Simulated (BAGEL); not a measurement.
# C2H6MgO (MgMe(OMe)): B3LYP/6-31G(d) (density fitting with qzvpp-jkfit, spherical functions)

What is the energy change on altering one bond length of C2H6MgO (MgMe(OMe)) at B3LYP/6-31G* (density fitting with qzvpp-jkfit, spherical functions)? 

The calculation is run with BAGEL 1.2.2.

24 further runs of the same task are left out: 24 set aside as unsound or not needed.

**1. The molecule**

C2H6MgO: 10 atoms, total charge 0, spin state singlet. As SMILES, `C[O][Mg][CH3]`. Geometry: a GFN2-xTB relaxation, a rough one for these elements and not checked as a minimum.

Bond lengths: Mg1–C2 2.070 Å, Mg1–O6 1.699 Å, O6–C7 1.384 Å, C2–H3 1.084 Å, C2–H4 1.084 Å, C2–H5 1.083 Å, C7–H8 1.098 Å, C7–H9 1.099 Å, C7–H10 1.098 Å. Some angles: C2–Mg1–O6 133.4°, Mg1–O6–C7 174.2°, Mg1–C2–H3 108.0°, Mg1–C2–H4 108.1°, Mg1–C2–H5 111.7°, O6–C7–H8 110.8°, O6–C7–H9 110.2°, O6–C7–H10 110.7°, H3–C2–H4 109.3°, H3–C2–H5 109.8°.

**2. The energy at B3LYP/6-31G(d) (density fitting with qzvpp-jkfit, spherical functions)**

File dft.json:

```json
{ "bagel" : [

{
  "title" : "molecule",
  "basis" : "6-31gs.json",
  "df_basis" : "qzvpp-jkfit",
  "angstrom" : "true",
  "geometry" : [
    { "atom" : "Mg", "xyz" : [    0.178220,   -1.105610,    0.281940 ] },
    { "atom" : "C", "xyz" : [    0.048170,   -0.715380,    2.310180 ] },
    { "atom" : "H", "xyz" : [   -0.912570,   -0.251260,    2.500760 ] },
    { "atom" : "H", "xyz" : [    0.839480,   -0.022030,    2.571430 ] },
    { "atom" : "H", "xyz" : [    0.142470,   -1.619750,    2.898580 ] },
    { "atom" : "O", "xyz" : [    0.055730,   -0.129880,   -1.103860 ] },
    { "atom" : "C", "xyz" : [   -0.063190,    0.773250,   -2.145650 ] },
    { "atom" : "H", "xyz" : [   -1.003320,    1.335700,   -2.068860 ] },
    { "atom" : "H", "xyz" : [   -0.053530,    0.245130,   -3.108910 ] },
    { "atom" : "H", "xyz" : [    0.768530,    1.489820,   -2.135600 ] }
  ]
},
{ "title" : "ks", "xc_func" : "b3lyp" },
{ "title" : "print", "file" : "orbitals.molden", "orbitals" : "true" }

]}
```

The basis set 6-31G* is read from a file made from the Basis Set Exchange's data (not shown).

Launch:

```sh
$ BAGEL_NUM_THREADS=1 BAGEL dft.json > dft.out
```

Log:

```text
* using 1 threads per process

  ===============================================================
  ===============================================================

  *** Geometry ***

  { "atom" : "Mg", "xyz" : [      0.336787,     -2.089300,      0.532789 ] },
  { "atom" : "C", "xyz" : [      0.091028,     -1.351872,      4.365608 ] },
  { "atom" : "H", "xyz" : [     -1.724507,     -0.474813,      4.725752 ] },
  { "atom" : "H", "xyz" : [      1.586387,     -0.041631,      4.859298 ] },
  { "atom" : "H", "xyz" : [      0.269229,     -3.060884,      5.477522 ] },
  { "atom" : "O", "xyz" : [      0.105314,     -0.245438,     -2.085993 ] },
  { "atom" : "C", "xyz" : [     -0.119412,      1.461231,     -4.054691 ] },
  { "atom" : "H", "xyz" : [     -1.896000,      2.524107,     -3.909579 ] },
  { "atom" : "H", "xyz" : [     -0.101157,      0.463229,     -5.874988 ] },
  { "atom" : "H", "xyz" : [      1.452311,      2.815352,     -4.035699 ] },

  Number of auxiliary basis functions:      447

  Since a DF basis is specified, we compute 2- and 3-index integrals:
    o Being stored without compression. Storage requirement is 0.019 GB

  Number of basis functions:       72
  Number of electrons      :       38

    * METHOD: MOLECULE                             0.23

  *** Kohn-Sham DFT ***

    * Removing 17697 points whose weight is below 1.00e-10
    * Grid points: 131363

  === Nuclear Repulsion ===
   136.2296975309

       - DIIS with orbital gradients will be used.

  === KS iteration (b3lyp / 6-31gs.json) ===
      0       -308.90307082          0.17660430           0.43
      1       -276.12276763          0.16682588           0.47
      2       -246.94970777          0.23425263           0.40
      3       -330.72979104          0.10135961           0.43
      4       -327.97674111          0.22822361           0.40
      5       -343.95654124          0.12652072           0.41
      6       -354.71671188          0.03151878           0.40
      7       -350.60896193          0.08978215           0.42
      8       -354.65922460          0.03862575           0.39
      9       -354.94533549          0.02140717           0.40
     10       -355.12574994          0.00392323           0.40
     11       -355.13151948          0.00132212           0.40
     12       -355.13216780          0.00012974           0.42
     13       -355.13217566          0.00001738           0.41
     14       -355.13217580          0.00000273           0.41
     15       -355.13217580          0.00000364           0.40
     16       -355.13217581          0.00000061           0.40
     17       -355.13217581          0.00000009           0.39
     18       -355.13217581          0.00000010           0.39
     19       -355.13217581          0.00000001           0.39
     20       -355.13217581          0.00000001           0.39
    * SCF iteration converged.

    * Permanent dipole moment:
           (   -0.148445,     0.841329,     0.141513) a.u.

    * METHOD: KS                                   9.27

    * METHOD: PRINT                                0.01

  ===============================================================
```

Run time: 9.9 s. Hardware: 1 thread of Intel Xeon Platinum 8375C at 2.90GHz (Ice Lake), shared host; peak memory 0.44 GiB.

**3. The distorted shape**

File input.json:

```json
{ "bagel" : [

{
  "title" : "molecule",
  "basis" : "6-31gs.json",
  "df_basis" : "qzvpp-jkfit",
  "angstrom" : true,
  "geometry" : [
    { "atom" : "Mg", "xyz" : [       0.213893,      -1.376524,       0.594448 ] },
    { "atom" : "C", "xyz" : [       0.083843,      -0.986294,       2.622688 ] },
    { "atom" : "H", "xyz" : [      -0.876897,      -0.522174,       2.813268 ] },
    { "atom" : "H", "xyz" : [       0.875153,      -0.292944,       2.883938 ] },
    { "atom" : "H", "xyz" : [       0.178143,      -1.890664,       3.211088 ] },
    { "atom" : "O", "xyz" : [       0.091403,      -0.400794,      -0.791352 ] },
    { "atom" : "C", "xyz" : [      -0.063190,       0.773250,      -2.145650 ] },
    { "atom" : "H", "xyz" : [      -1.003320,       1.335700,      -2.068860 ] },
    { "atom" : "H", "xyz" : [      -0.053530,       0.245130,      -3.108910 ] },
    { "atom" : "H", "xyz" : [       0.768530,       1.489820,      -2.135600 ] }
  ]
},

{
  "title" : "ks",
  "xc_func" : "b3lyp"
},

{
  "title" : "print",
  "file" : "orbitals.molden",
  "orbitals" : true
}

]}
```

The basis set 6-31G* is read from a file made from the Basis Set Exchange's data (not shown).

Launch:

```sh
$ BAGEL_NUM_THREADS=1 BAGEL input.json > input.out
```

Log:

```text
* using 1 threads per process

  ===============================================================
  ===============================================================

  *** Geometry ***

  { "atom" : "Mg", "xyz" : [      0.404199,     -2.601253,      1.123344 ] },
  { "atom" : "C", "xyz" : [      0.158440,     -1.863826,      4.956162 ] },
  { "atom" : "H", "xyz" : [     -1.657095,     -0.986766,      5.316306 ] },
  { "atom" : "H", "xyz" : [      1.653799,     -0.553584,      5.449853 ] },
  { "atom" : "H", "xyz" : [      0.336641,     -3.572837,      6.068077 ] },
  { "atom" : "O", "xyz" : [      0.172727,     -0.757391,     -1.495439 ] },
  { "atom" : "C", "xyz" : [     -0.119412,      1.461231,     -4.054691 ] },
  { "atom" : "H", "xyz" : [     -1.896000,      2.524107,     -3.909579 ] },
  { "atom" : "H", "xyz" : [     -0.101157,      0.463229,     -5.874988 ] },
  { "atom" : "H", "xyz" : [      1.452311,      2.815352,     -4.035699 ] },

  Number of auxiliary basis functions:      447

  Since a DF basis is specified, we compute 2- and 3-index integrals:
    o Being stored without compression. Storage requirement is 0.019 GB

  Number of basis functions:       72
  Number of electrons      :       38

    * METHOD: MOLECULE                             0.22

  *** Kohn-Sham DFT ***

    * Removing 16949 points whose weight is below 1.00e-10
    * Grid points: 132111

  === Nuclear Repulsion ===
   128.4363314846

       - DIIS with orbital gradients will be used.

  === KS iteration (b3lyp / 6-31gs.json) ===
      0       -317.26027425          0.16916845           0.49
      1       -322.04816338          0.13622994           0.68
      2       -328.88973757          0.13592561           0.42
      3       -351.97017070          0.06677365           0.41
      4       -354.84013437          0.02286157           0.46
      5       -354.98336292          0.01539054           0.40
      6       -355.03801722          0.01045630           0.39
      7       -355.06913824          0.00334367           0.40
      8       -355.07388893          0.00052456           0.42
      9       -355.07397776          0.00006855           0.43
     10       -355.07397784          0.00006212           0.42
     11       -355.07397921          0.00001675           0.40
     12       -355.07397932          0.00000389           0.40
     13       -355.07397933          0.00000084           0.38
     14       -355.07397933          0.00000073           0.38
     15       -355.07397933          0.00000009           0.38
     16       -355.07397933          0.00000003           0.41
     17       -355.07397933          0.00000001           0.40
    * SCF iteration converged.

    * Permanent dipole moment:
           (   -0.099536,     0.477939,     0.533163) a.u.

    * METHOD: KS                                   8.50

    * METHOD: PRINT                                0.01

  ===============================================================
```

It took 9 s on 1 thread of Intel Xeon Platinum 8375C at 2.90GHz (Ice Lake), shared host; peak memory 0.44 GiB.

**4. What came out**

Level: B3LYP/6-31G* (density fitting with qzvpp-jkfit, spherical functions).

| quantity | value |
| --- | --- |
| first shape: total energy | -355.13218 Eh |
| first shape: dipole moment | 2.20 D |
| first shape: HOMO energy | -6.32 eV |
| first shape: LUMO energy | -1.52 eV |
| first shape: HOMO–LUMO gap | 4.80 eV |
| distorted shape: total energy | -355.07398 Eh |
| distorted shape: dipole moment | 1.84 D |
| distorted shape: HOMO energy | -6.24 eV |
| distorted shape: LUMO energy | -1.44 eV |
| distorted shape: HOMO–LUMO gap | 4.80 eV |
| energy change with the O6–C7 bond stretched from 1.384 to 1.799 Å | 1.584 eV |

In words: With the O6–C7 bond stretched from 1.384 to 1.799 Å the energy rises by 1.58 eV (37 kcal/mol). The first shape isn't relaxed at this level, so the change isn't measured from a minimum.
